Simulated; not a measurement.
Write a Python script for the Python package of the program (0.2.0) that makes the interaction energy of a dimer with the counterpoise correction of CH4BCl, SMILES BCCl. Settings (for the species named): PBE, def2-SVP basis, multiplicity 1, D4 dispersion.

| atom | x (Å) | y (Å) | z (Å) |
| --- | --- | --- | --- |
| B | -0.6575 | -0.0540 | -0.6114 |
| C | 0.4462 | -0.1487 | 0.4559 |
| Cl | 1.2802 | 1.4022 | 0.6174 |
| H | -1.3137 | -0.9302 | -0.8757 |
| H | -0.8935 | 1.0070 | -1.2015 |
| H | 1.1643 | -0.9145 | 0.1319 |
| H | 0.0353 | -0.4297 | 1.4376 |

`dimer_ch4bcl.py`:
```python
"""Interaction energy of two CH4BCl molecules, with the counterpoise correction."""

import dft

BASIS_SET = "def2-SVP"
FUNCTIONAL = "PBE"
VDW = "d4"

FIRST = [
    ("B", (-0.6663, -0.0443, -0.6049)),
    ("C", (0.4374, -0.139, 0.4624)),
    ("Cl", (1.2714, 1.4119, 0.6239)),
    ("H", (-1.3225, -0.9205, -0.8692)),
    ("H", (-0.9023, 1.0167, -1.195)),
    ("H", (1.1555, -0.9048, 0.1384)),
    ("H", (0.0265, -0.42, 1.4441)),
]
SECOND = [
    ("B", (-2.4008, 2.3865, -2.9848)),
    ("C", (-3.8077, 2.9072, -2.6445)),
    ("Cl", (-4.9929, 1.6004, -2.7655)),
    ("H", (-1.4939, 3.054, -2.9702)),
    ("H", (-2.2027, 1.1961, -3.2557)),
    ("H", (-4.0606, 3.6941, -3.3683)),
    ("H", (-3.8485, 3.3244, -1.6268)),
]

def energy(atoms, ghosts=()):
    molecule = dft.Crystal.molecule()
    for symbol, xyz in atoms:
        molecule = molecule.atom(symbol, xyz)
    calc = (
        molecule.calculation()
        .basis(gaussian=BASIS_SET)
        .functional(FUNCTIONAL, dispersion=VDW)
    )
    deck = calc.input()
    if ghosts:
        deck = deck.set(dft.key.basis.gaussian.ghost_atoms, [{"symbol": s, "position_ang": list(xyz)} for s, xyz in ghosts])
    return dft.Session.from_dict(deck).plan().execute().report["free_energy_ev"]


def main() -> None:
    # ghost atoms carry the functions of the partner
    both = energy(FIRST + SECOND)
    alone = energy(FIRST) + energy(SECOND)
    ghosted = energy(FIRST, SECOND) + energy(SECOND, FIRST)
    print(f"dimer {both:.6f} eV")
    print(f"interaction, uncorrected   {(both - alone):8.3f} eV")
    print(f"interaction, counterpoise  {(both - ghosted):8.3f} eV")
    print(f"basis-set superposition    {(alone - ghosted):8.3f} eV")


if __name__ == "__main__":
    main()
```

```console
$ python dimer_ch4bcl.py
dimer -28573.855418 eV
interaction, uncorrected     -0.058 eV
interaction, counterpoise    -0.043 eV
basis-set superposition       0.014 eV
```

Uncorrected it is -0.058 eV, with the counterpoise correction -0.043 eV; the difference, 0.015 eV, is the superposition error.

What to keep in mind:
- Total energies depend on the basis set; only differences at equal settings carry meaning.
- The dimer is a generated trial pose of unrelaxed monomers, not a minimum, so the figure is no binding energy, and the basis set is small.
- The whole script took 13 s on 1 thread of Arm Neoverse V1 (shared host), peak memory 0.21 GiB.
